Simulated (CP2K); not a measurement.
# C3H7NSi (SMILES N[SiH]1C=CC1) at 3 levels

We compute a comparison of 3 runs (AM1, PM6, IPEA1-xTB) of C3H7NSi. 

Program for the calculation: CP2K 2026.2.

2 further runs of the same task are left out: 1 that didn't finish, 1 set aside as unsound or not needed.

## (1) Starting point

C3H7NSi: 12 atoms, total charge 0, spin state singlet. As SMILES, `N[SiH]1C=CC1`. The shape comes from a force field and isn't a relaxed structure. This is one conformer, not always the lowest.

Bond lengths: N1–Si2 1.685 Å, Si2–C3 1.863 Å, C3–C4 1.422 Å, Si2–C5 1.886 Å, C4–C5 1.535 Å, N1–H6 1.093 Å, N1–H7 1.024 Å, Si2–H8 1.431 Å, C3–H9 1.054 Å, C4–H10 1.041 Å, C5–H11 1.100 Å, C5–H12 1.075 Å. Some angles: N1–Si2–C3 110.6°, N1–Si2–C5 115.4°, C3–Si2–C5 74.4°, Si2–C3–C4 94.9°, C3–C4–C5 100.0°, Si2–C5–C4 90.3°, N1–Si2–H8 115.0°, C3–Si2–H8 113.9°, C5–Si2–H8 120.5°, Si2–N1–H6 106.6°.

## (2) The energy at AM1 (run 1)

The input, molecule.xyz:

```xyz
12

N      0.008900     1.067500     1.720600
Si    -0.624900    -0.102800     0.687100
C     -0.549100     0.475300    -1.082300
C      0.510300    -0.399600    -1.450700
C      0.646000    -1.212300    -0.155200
H     -0.727900     1.873800     1.769300
H      0.809400     1.535900     1.285900
H     -1.901400    -0.622200     1.073000
H     -1.030400     1.274200    -1.572900
H      0.923800    -0.548200    -2.394800
H      1.637800    -1.144500     0.316200
H      0.374500    -2.252400    -0.162200
```

The input, molecule.inp:

```
&FORCE_EVAL
  METHOD Quickstep
  &DFT
    &QS
      METHOD AM1
      EPS_DEFAULT 1.0E-10
      &SE
        &COULOMB
          CUTOFF [angstrom] 50
          RC_RANGE [angstrom] 0
        &END
        &EXCHANGE
          CUTOFF [angstrom] 50
          RC_RANGE [angstrom] 0
        &END
      &END
    &END
    &POISSON
      PERIODIC NONE
      POISSON_SOLVER ANALYTIC
    &END
    &SCF
      SCF_GUESS ATOMIC
      EPS_SCF 1.0E-06
      MAX_SCF 100
      ADDED_MOS 4
      EPS_DIIS 0.5
      &DIAGONALIZATION
        ALGORITHM STANDARD
      &END
      &MIXING
        METHOD DIRECT_P_MIXING
        ALPHA 0.4
      &END
    &END
    &PRINT
      &MOMENTS
        PERIODIC F
        REFERENCE COM
        MAX_MOMENT 1
      &END
      &MO ON
        ENERGIES T
        OCCUPATION_NUMBERS T
        NDIGITS 6
        &EACH
          QS_SCF 0
        &END
        ADD_LAST NUMERIC
      &END
      &HIRSHFELD OFF
      &END
    &END
  &END
  &SUBSYS
    &CELL
      ABC 11.5 12.1 12.2
      PERIODIC NONE
    &END
    &TOPOLOGY
      COORD_FILE_NAME molecule.xyz
      COORD_FILE_FORMAT XYZ
      &CENTER_COORDINATES
      &END
    &END
  &END
&END
&GLOBAL
  PROJECT molecule
  RUN_TYPE ENERGY
  PRINT_LEVEL MEDIUM
&END
```

Launch:

```bash
OMP_NUM_THREADS=1 cp2k.psmp -i molecule.inp > molecule.out 2>&1
```

The program printed:

```text
CP2K| version string:                                       CP2K version 2026.2
[...]
 GLOBAL| Method name                                                        CP2K
[...]
 GLOBAL| Run type                                                         ENERGY
[...]
                             - Atoms:                                         12
[...]
                             - Spherical basis functions:                     27
[...]
 Number of electrons:                                                         28
[...]
     1 P_Mix/Diag. 0.40E+00    0.0     0.80881823       -20.4538046805 -2.05E+01
[...]
    15 DIIS/Diag.  0.21E-06    0.0     0.00000042       -28.2994887530 -3.75E-12
  *** SCF run converged in    15 steps ***
  Core-core repulsion energy [eV]:                           1962.56662258841538
  Core Hamiltonian energy [eV]:                             -1202.62998451310204
  Two-electron integral energy [eV]:                        -3060.00977895650522
  Electronic energy [eV]:                                   -2732.63487399135465
  Total energy [eV]:                                         -770.06825140293927
  Atomic reference energy [eV]:                               771.27920249644535
  Heat of formation [kcal/mol]:                                27.92519782639373
[...]
 SE_DIPOLE| Moment [Debye]          0.23191836      -0.54573827       0.21639563
 SE_DIPOLE| Derivative [a.u.]       0.00000000       0.00000000       0.00000000
 ENERGY| Total FORCE_EVAL ( QS ) energy [hartree]            -28.299488753027880
[...]
```

It took 0.24 s on 1 thread of Arm Neoverse V2, shared host.

## (3) The energy at PM6 (run 2)

The input, molecule.pdb:

```
HETATM    1 N    MOL A   1       0.009   1.068   1.721  1.00  0.00           N
HETATM    2 Si   MOL A   1      -0.625  -0.103   0.687  1.00  0.00          SI
HETATM    3 C    MOL A   1      -0.549   0.475  -1.082  1.00  0.00           C
HETATM    4 C    MOL A   1       0.510  -0.400  -1.451  1.00  0.00           C
HETATM    5 C    MOL A   1       0.646  -1.212  -0.155  1.00  0.00           C
HETATM    6 H    MOL A   1      -0.728   1.874   1.769  1.00  0.00           H
HETATM    7 H    MOL A   1       0.809   1.536   1.286  1.00  0.00           H
HETATM    8 H    MOL A   1      -1.901  -0.622   1.073  1.00  0.00           H
HETATM    9 H    MOL A   1      -1.030   1.274  -1.573  1.00  0.00           H
HETATM   10 H    MOL A   1       0.924  -0.548  -2.395  1.00  0.00           H
HETATM   11 H    MOL A   1       1.638  -1.144   0.316  1.00  0.00           H
HETATM   12 H    MOL A   1       0.374  -2.252  -0.162  1.00  0.00           H
END
```

The input, calc.inp:

```
&global
 project calc
 run_type ENERGY
 print_level MEDIUM
&end global

&force_eval
 method Quickstep
 &dft
  charge 0
  multiplicity 1
  &qs
   method PM6
   eps_default 1.0E-10
   &se
    &coulomb
     cutoff [angstrom] 50
     rc_range [angstrom] 0
    &end coulomb
    &exchange
     cutoff [angstrom] 50
     rc_range [angstrom] 0
    &end exchange
   &end se
  &end qs
  &poisson
   periodic NONE
   poisson_solver ANALYTIC
  &end poisson
  ! SCF settings
  &scf
   scf_guess ATOMIC
   eps_scf 1.0E-07
   max_scf 100
   &diagonalization
    algorithm STANDARD
   &end diagonalization
   &mixing
    method DIRECT_P_MIXING
    alpha 0.4
   &end mixing
  &end scf
  &print
   &moments
    periodic F
    reference COM
    max_moment 1
   &end moments
   &mo ON
    energies T
    occupation_numbers T
    ndigits 6
    &each
     qs_scf 0
    &end each
    add_last NUMERIC
   &end mo
   &hirshfeld OFF
   &end hirshfeld
  &end print
 &end dft
 ! structure
 &subsys
  &cell
   abc [angstrom] 15.5 16.1 16.2
   periodic NONE
  &end cell
  &topology
   coord_file_name molecule.pdb
   coord_file_format PDB
   conn_file_format OFF
   &center_coordinates
   &end center_coordinates
  &end topology
 &end subsys
&end force_eval
```

Launch:

```bash
OMP_NUM_THREADS=1 cp2k.psmp calc.inp > calc.out
```

The program printed:

```text
CP2K| version string:                                       CP2K version 2026.2
[...]
 GLOBAL| Method name                                                        CP2K
[...]
 GLOBAL| Run type                                                         ENERGY
[...]
                             - Atoms:                                         12
[...]
                             - Spherical basis functions:                     32
[...]
 Number of electrons:                                                         28
[...]
     1 P_Mix/Diag. 0.40E+00    0.0     0.77510292       -18.2804502762 -1.83E+01
[...]
    19 DIIS/Diag.  0.39E-07    0.0     0.00000007       -26.2399499601 -8.03E-13
  *** SCF run converged in    19 steps ***
  Core-core repulsion energy [eV]:                           1915.18815069281140
  Core Hamiltonian energy [eV]:                             -1142.00867208040540
  Two-electron integral energy [eV]:                        -2974.40965870755917
  Electronic energy [eV]:                                   -2629.21350143418522
  Total energy [eV]:                                         -714.02535074137370
  Atomic reference energy [eV]:                               715.36050449644517
  Heat of formation [kcal/mol]:                                30.78937947120389
[...]
 SE_DIPOLE| Moment [Debye]         -0.25912695      -1.26021978       0.26813835
 SE_DIPOLE| Derivative [a.u.]       0.00000000       0.00000000       0.00000000
 ENERGY| Total FORCE_EVAL ( QS ) energy [hartree]            -26.239949960109684
[...]
```

Run time: 0.24 s. Hardware: 1 thread of Arm Neoverse V2, shared host.

## (4) A single-point energy at IPEA1-xTB (run 3)

The input, mol.inp:

```
&FORCE_EVAL
  METHOD QUICKSTEP
  &DFT
    CHARGE 0
    MULTIPLICITY 1
    ! Quickstep
    &QS
      METHOD XTB
      EPS_DEFAULT 1.0E-10
      &XTB
        GFN_TYPE TBLITE
        &TBLITE
          METHOD IPEA1
        &END TBLITE
        CHECK_ATOMIC_CHARGES F
      &END XTB
    &END QS
    ! isolated system
    &POISSON
      PERIODIC NONE
      POISSON_SOLVER ANALYTIC
    &END POISSON
    &SCF
      SCF_GUESS ATOMIC
      EPS_SCF 1.0E-06
      MAX_SCF 150
      ADDED_MOS 2
      MAX_DIIS 2
      &DIAGONALIZATION
        ALGORITHM STANDARD
      &END DIAGONALIZATION
      &MIXING
        METHOD DIRECT_P_MIXING
        ALPHA 0.4
      &END MIXING
    &END SCF
    &PRINT
      &MOMENTS
        PERIODIC F
        REFERENCE COM
        MAX_MOMENT 1
      &END MOMENTS
      &MO ON
        ENERGIES T
        OCCUPATION_NUMBERS T
        NDIGITS 6
        &EACH
          QS_SCF 0
        &END EACH
        ADD_LAST NUMERIC
      &END MO
      &HIRSHFELD OFF
      &END HIRSHFELD
    &END PRINT
  &END DFT
  &SUBSYS
    ! box in angstrom
    &CELL
      ABC [angstrom] 15.5 16.1 16.2
      PERIODIC NONE
    &END CELL
    &COORD
      UNIT bohr
      N      0.0168186     2.0172826     3.2514628
      Si    -1.1808899    -0.1942638     1.2984308
      C     -1.0376486     0.8981868    -2.0452506
      C      0.9643272    -0.7551346    -2.7414257
      C      1.2207631    -2.2909150    -0.2932855
      H     -1.3755316     3.5409688     3.3434924
      H      1.5295443     2.9024304     2.4299988
      H     -3.5931253    -1.1757876     2.0276761
      H     -1.9471738     2.4078890    -2.9723502
      H      1.7457290    -1.0359479    -4.5255161
      H      3.0949934    -2.1627915     0.5975314
      H      0.7077024    -4.2564191    -0.3065136
    &END COORD
    &TOPOLOGY
      &CENTER_COORDINATES
      &END CENTER_COORDINATES
    &END TOPOLOGY
  &END SUBSYS
&END FORCE_EVAL
&GLOBAL
  PROJECT_NAME mol
  RUN_TYPE ENERGY
  PRINT_LEVEL MEDIUM
&END GLOBAL
```

Launch:

```bash
OMP_NUM_THREADS=1 cp2k.psmp -i mol.inp -o mol.out
```

The program printed:

```text
CP2K| version string:                                       CP2K version 2026.2
[...]
 GLOBAL| Method name                                                        CP2K
[...]
 GLOBAL| Run type                                                         ENERGY
[...]
                             - Atoms:                                         12
[...]
                             - Spherical basis functions:                     43
[...]
 Number of electrons:                                                         28
[...]
  *** SCF run converged in    17 steps ***
[...]
  Fermi energy:                                                -0.26051494897628
[...]
 TB_DIPOLE| Moment [Debye]          0.21730415       1.05460062      -0.00726845
 TB_DIPOLE| Derivative [a.u.]       0.00000000       0.00000000       0.00000000
[...]
 ENERGY| Total FORCE_EVAL ( QS ) energy [hartree]            -16.810645332113065
[...]
```

It took 0.26 s on 1 thread of Arm Neoverse V2, shared host.

## (5) Overview of the runs

```tsv
run	level	SCF convergence threshold	cell	energy (Eh)	dipole moment (D)	HOMO energy (eV)	LUMO energy (eV)	wall time
1	AM1	1e-06	(11.5, 12.1, 12.2)	-28.299489	0.63	-9.50	0.83	0.24 s
2	PM6	1e-07	(15.5, 16.1, 16.2)	-26.239950	1.31	-9.27	–	0.24 s
3	IPEA1-xTB	1e-06	(15.5, 16.1, 16.2)	-16.810645	1.08	-10.73	-6.19	0.26 s
```

## (6) What came out

| quantity | value |
| --- | --- |
| run 3: total energy | -16.81065 Eh |
| run 3: dipole moment (from atomic charges alone) | 1.08 D |
| run 3: HOMO energy | -10.73 eV |
| run 3: LUMO energy | -6.19 eV |
| run 3: HOMO–LUMO gap | 4.54 eV |

What this shows: The dipole moment (its size) runs from 0.63 D (AM1) to 1.31 D (PM6). Some of these are taken from atomic charges alone. Force-field and semi-empirical energies have zeros of their own, so their totals don't compare. All runs together took 0.74 s, the longest 0.26 s.
